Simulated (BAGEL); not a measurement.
**C3H12AlN (SMILES C[N+](C)(C)[AlH3-]): HF/6-31G(d) (density fitting with cc-pvqz-jkfit, spherical functions)**

What is the vertical ionisation energy of C3H12AlN at HF/6-31G* (density fitting with cc-pvqz-jkfit, spherical functions)? 

The calculation is run with BAGEL 1.2.2.

2 further runs of the same task are left out: 2 set aside as unsound or not needed.

### 1 The molecule

C3H12AlN: 17 atoms, total charge 0, spin state singlet. SMILES: `C[N+](C)(C)[AlH3-]`. The coordinates come from a PBE0-D4/def2-TZVP relaxation.

Bond lengths: C1–N2 1.467 Å, N2–C3 1.467 Å, N2–C4 1.467 Å, N2–Al5 2.053 Å, C1–H6 1.090 Å, C1–H7 1.096 Å, C1–H8 1.090 Å, C3–H9 1.090 Å, C3–H10 1.090 Å, C3–H11 1.096 Å, C4–H12 1.090 Å, C4–H13 1.096 Å, C4–H14 1.090 Å, Al5–H15 1.606 Å, Al5–H16 1.606 Å, Al5–H17 1.606 Å. Some angles: C1–N2–C3 110.1°, C1–N2–C4 110.1°, C1–N2–Al5 108.8°, C3–N2–C4 110.1°, C3–N2–Al5 108.8°, C4–N2–Al5 108.8°, N2–C1–H6 109.2°, N2–C1–H7 110.6°, N2–C1–H8 109.2°, N2–C3–H9 109.2°.

### 2 A single-point energy at HF/6-31G(d) (density fitting with cc-pvqz-jkfit, spherical functions)

Contents of hf.json:

```json
{ "bagel" : [

{
  "title" : "molecule",
  "basis" : "6-31gs.json",
  "df_basis" : "cc-pvqz-jkfit",
  "angstrom" : true,
  "geometry" : [
    { "atom" : "C", "xyz" : [   -0.410030,    0.333490,   -1.422360 ] },
    { "atom" : "N", "xyz" : [    0.091540,   -0.040900,   -0.095470 ] },
    { "atom" : "C", "xyz" : [    1.374430,    0.621560,    0.164800 ] },
    { "atom" : "C", "xyz" : [    0.248370,   -1.496930,   -0.007280 ] },
    { "atom" : "Al", "xyz" : [   -1.266110,    0.565730,    1.320390 ] },
    { "atom" : "H", "xyz" : [   -0.544290,    1.414480,   -1.463590 ] },
    { "atom" : "H", "xyz" : [    0.293440,    0.022320,   -2.203250 ] },
    { "atom" : "H", "xyz" : [   -1.374660,   -0.145770,   -1.589950 ] },
    { "atom" : "H", "xyz" : [    1.721230,    0.353090,    1.162760 ] },
    { "atom" : "H", "xyz" : [    1.236220,    1.701960,    0.121050 ] },
    { "atom" : "H", "xyz" : [    2.123090,    0.318450,   -0.576240 ] },
    { "atom" : "H", "xyz" : [    0.596680,   -1.760740,    0.991400 ] },
    { "atom" : "H", "xyz" : [    0.969260,   -1.853650,   -0.751970 ] },
    { "atom" : "H", "xyz" : [   -0.717070,   -1.973220,   -0.178530 ] },
    { "atom" : "H", "xyz" : [   -1.270920,    2.146180,    1.036030 ] },
    { "atom" : "H", "xyz" : [   -2.552060,   -0.268800,    0.842230 ] },
    { "atom" : "H", "xyz" : [   -0.519120,    0.062750,    2.649950 ] }
  ]
},
{ "title" : "hf" },
{ "title" : "print", "file" : "orbitals.molden", "orbitals" : true }

]}
```

The basis set 6-31G* is read from a file made from the Basis Set Exchange's data (not shown).

Started as:

```sh
$ BAGEL_NUM_THREADS=1 BAGEL hf.json > hf.out
```

Log:

```text
* using 1 threads per process

  ===============================================================
  ===============================================================

  *** Geometry ***

  { "atom" : "C", "xyz" : [     -0.774844,      0.630205,     -2.687871 ] },
  { "atom" : "N", "xyz" : [      0.172986,     -0.077290,     -0.180412 ] },
  { "atom" : "C", "xyz" : [      2.597296,      1.174578,      0.311427 ] },
  { "atom" : "C", "xyz" : [      0.469351,     -2.828788,     -0.013757 ] },
  { "atom" : "Al", "xyz" : [     -2.392601,      1.069075,      2.495175 ] },
  { "atom" : "H", "xyz" : [     -1.028559,      2.672980,     -2.765784 ] },
  { "atom" : "H", "xyz" : [      0.554521,      0.042179,     -4.163539 ] },
  { "atom" : "H", "xyz" : [     -2.597731,     -0.275465,     -3.004570 ] },
  { "atom" : "H", "xyz" : [      3.252653,      0.667243,      2.197298 ] },
  { "atom" : "H", "xyz" : [      2.336117,      3.216238,      0.228751 ] },
  { "atom" : "H", "xyz" : [      4.012059,      0.601783,     -1.088936 ] },
  { "atom" : "H", "xyz" : [      1.127562,     -3.327316,      1.873474 ] },
  { "atom" : "H", "xyz" : [      1.831636,     -3.502891,     -1.421017 ] },
  { "atom" : "H", "xyz" : [     -1.355066,     -3.728845,     -0.337373 ] },
  { "atom" : "H", "xyz" : [     -2.401691,      4.055692,      1.957813 ] },
  { "atom" : "H", "xyz" : [     -4.822694,     -0.507958,      1.591584 ] },
  { "atom" : "H", "xyz" : [     -0.980995,      0.118580,      5.007680 ] },

  Number of auxiliary basis functions:     1184

  Since a DF basis is specified, we compute 2- and 3-index integrals:
    o Being stored without compression. Storage requirement is 0.091 GB

  Number of basis functions:       98
  Number of electrons      :       50

    * METHOD: MOLECULE                             1.14

  *** RHF ***

  === Nuclear Repulsion ===
   253.5002348810

      * DIIS with orbital gradients will be used.

  === RHF iteration (6-31gs.json) ===
      0       -416.78738664          0.01350765           0.19
      1       -416.90604126          0.00569836           0.19
      2       -416.92567462          0.00211154           0.19
      3       -416.92861251          0.00022103           0.19
      4       -416.92865780          0.00005291           0.19
      5       -416.92866090          0.00001333           0.19
      6       -416.92866108          0.00000419           0.19
      7       -416.92866111          0.00000111           0.19
      8       -416.92866111          0.00000017           0.19
      9       -416.92866111          0.00000007           0.19
     10       -416.92866111          0.00000002           0.19
     11       -416.92866111          0.00000000           0.19
    * SCF iteration converged.

    * Permanent dipole moment:
           (   -1.434960,     0.641146,     1.496487) a.u.

    * METHOD: HF                                   2.67

    * METHOD: PRINT                                0.01

  ===============================================================
```

It took 4.2 s on 1 thread of AMD EPYC 9R45 (Zen 5), shared host; peak memory 0.32 GiB.

### 3 The doublet cation

Edit hf.json of step 2 so:

```diff
@@ -6,3 +6,3 @@
   "df_basis" : "cc-pvqz-jkfit",
-  "angstrom" : true,
+  "angstrom" : "true",
   "geometry" : [
@@ -27,4 +27,12 @@
 },
-{ "title" : "hf" },
-{ "title" : "print", "file" : "orbitals.molden", "orbitals" : true }
+{
+  "title" : "uhf",
+  "charge" : 1,
+  "nopen" : 1
+},
+{
+  "title" : "print",
+  "file" : "orbitals.molden",
+  "orbitals" : "true"
+}
```

The basis set 6-31G* is read from a file made from the Basis Set Exchange's data (not shown).

Started as:

```sh
$ BAGEL_NUM_THREADS=1 BAGEL hf.json > hf.out
```

Log:

```text
* using 1 threads per process

  ===============================================================
  ===============================================================

  *** Geometry ***

  { "atom" : "C", "xyz" : [     -0.774844,      0.630205,     -2.687871 ] },
  { "atom" : "N", "xyz" : [      0.172986,     -0.077290,     -0.180412 ] },
  { "atom" : "C", "xyz" : [      2.597296,      1.174578,      0.311427 ] },
  { "atom" : "C", "xyz" : [      0.469351,     -2.828788,     -0.013757 ] },
  { "atom" : "Al", "xyz" : [     -2.392601,      1.069075,      2.495175 ] },
  { "atom" : "H", "xyz" : [     -1.028559,      2.672980,     -2.765784 ] },
  { "atom" : "H", "xyz" : [      0.554521,      0.042179,     -4.163539 ] },
  { "atom" : "H", "xyz" : [     -2.597731,     -0.275465,     -3.004570 ] },
  { "atom" : "H", "xyz" : [      3.252653,      0.667243,      2.197298 ] },
  { "atom" : "H", "xyz" : [      2.336117,      3.216238,      0.228751 ] },
  { "atom" : "H", "xyz" : [      4.012059,      0.601783,     -1.088936 ] },
  { "atom" : "H", "xyz" : [      1.127562,     -3.327316,      1.873474 ] },
  { "atom" : "H", "xyz" : [      1.831636,     -3.502891,     -1.421017 ] },
  { "atom" : "H", "xyz" : [     -1.355066,     -3.728845,     -0.337373 ] },
  { "atom" : "H", "xyz" : [     -2.401691,      4.055692,      1.957813 ] },
  { "atom" : "H", "xyz" : [     -4.822694,     -0.507958,      1.591584 ] },
  { "atom" : "H", "xyz" : [     -0.980995,      0.118580,      5.007680 ] },

  Number of auxiliary basis functions:     1184

  Since a DF basis is specified, we compute 2- and 3-index integrals:
    o Being stored without compression. Storage requirement is 0.091 GB

  Number of basis functions:       98
  Number of electrons      :       50

    * METHOD: MOLECULE                             1.15

  *** Open-shell HF ***

  === Nuclear Repulsion ===
   253.5002348810

      * DIIS with orbital gradients will be used.

  === UHF iteration (6-31gs.json) ===
      0       -416.42817859          0.02575123           0.39
      1       -416.56276615          0.01063359           0.37
      2       -416.58159978          0.00636172           0.37
      3       -416.58853910          0.00132518           0.37
      4       -416.59010445          0.00061078           0.37
      5       -416.59051262          0.00040247           0.37
      6       -416.59079692          0.00014501           0.37
      7       -416.59085928          0.00010647           0.37
      8       -416.59091906          0.00009384           0.38
      9       -416.59094607          0.00009249           0.37
     10       -416.59096607          0.00009149           0.37
     11       -416.59107048          0.00008037           0.38
     12       -416.59120511          0.00007253           0.37
     13       -416.59117186          0.00006090           0.37
     14       -416.59123893          0.00004024           0.37
     15       -416.59125117          0.00002232           0.38
     16       -416.59125942          0.00001328           0.37
     17       -416.59125914          0.00000501           0.37
     18       -416.59125979          0.00000362           0.37
     19       -416.59125995          0.00000233           0.37
     20       -416.59125999          0.00000114           0.37
     21       -416.59125999          0.00000097           0.38
     22       -416.59126000          0.00000086           0.37
     23       -416.59126001          0.00000068           0.37
     24       -416.59126002          0.00000044           0.38
     25       -416.59126002          0.00000016           0.37
     26       -416.59126002          0.00000007           0.37
     27       -416.59126002          0.00000004           0.37
     28       -416.59126002          0.00000003           0.38
     29       -416.59126002          0.00000002           0.37
     30       -416.59126002          0.00000001           0.38
     31       -416.59126002          0.00000001           0.37
     32       -416.59126002          0.00000001           0.37
    * SCF iteration converged.

    * S^2 (UHF) is 0.7692

    * Permanent dipole moment:
           (   -0.243622,     0.220006,    -1.131580) a.u.

    * METHOD: UHF                                 12.69

    * METHOD: PRINT                                0.01

  ===============================================================
```

Wall time 14 s (1 thread of AMD EPYC 9R45 (Zen 5), shared host); peak memory 0.32 GiB.

### 4 Outcome

At HF/6-31G* (density fitting with cc-pvqz-jkfit, spherical functions):

| quantity | value |
| --- | --- |
| singlet C3H12AlN: total energy | -416.92866 Eh |
| singlet C3H12AlN: dipole moment | 5.52 D |
| singlet C3H12AlN: HOMO energy | -10.38 eV |
| singlet C3H12AlN: LUMO energy | 3.70 eV |
| singlet C3H12AlN: HOMO–LUMO gap | 14.08 eV |
| doublet cation: total energy | -416.59126 Eh |
| doublet cation: ⟨S²⟩ | 0.769 |
| vertical ionisation energy (to the doublet cation) | 9.181 eV |

In words: Removing an electron at fixed nuclei costs 9.18 eV (212 kcal/mol). −ε(HOMO) before ionisation, 10.38 eV, is 1.20 eV above this ionisation energy.
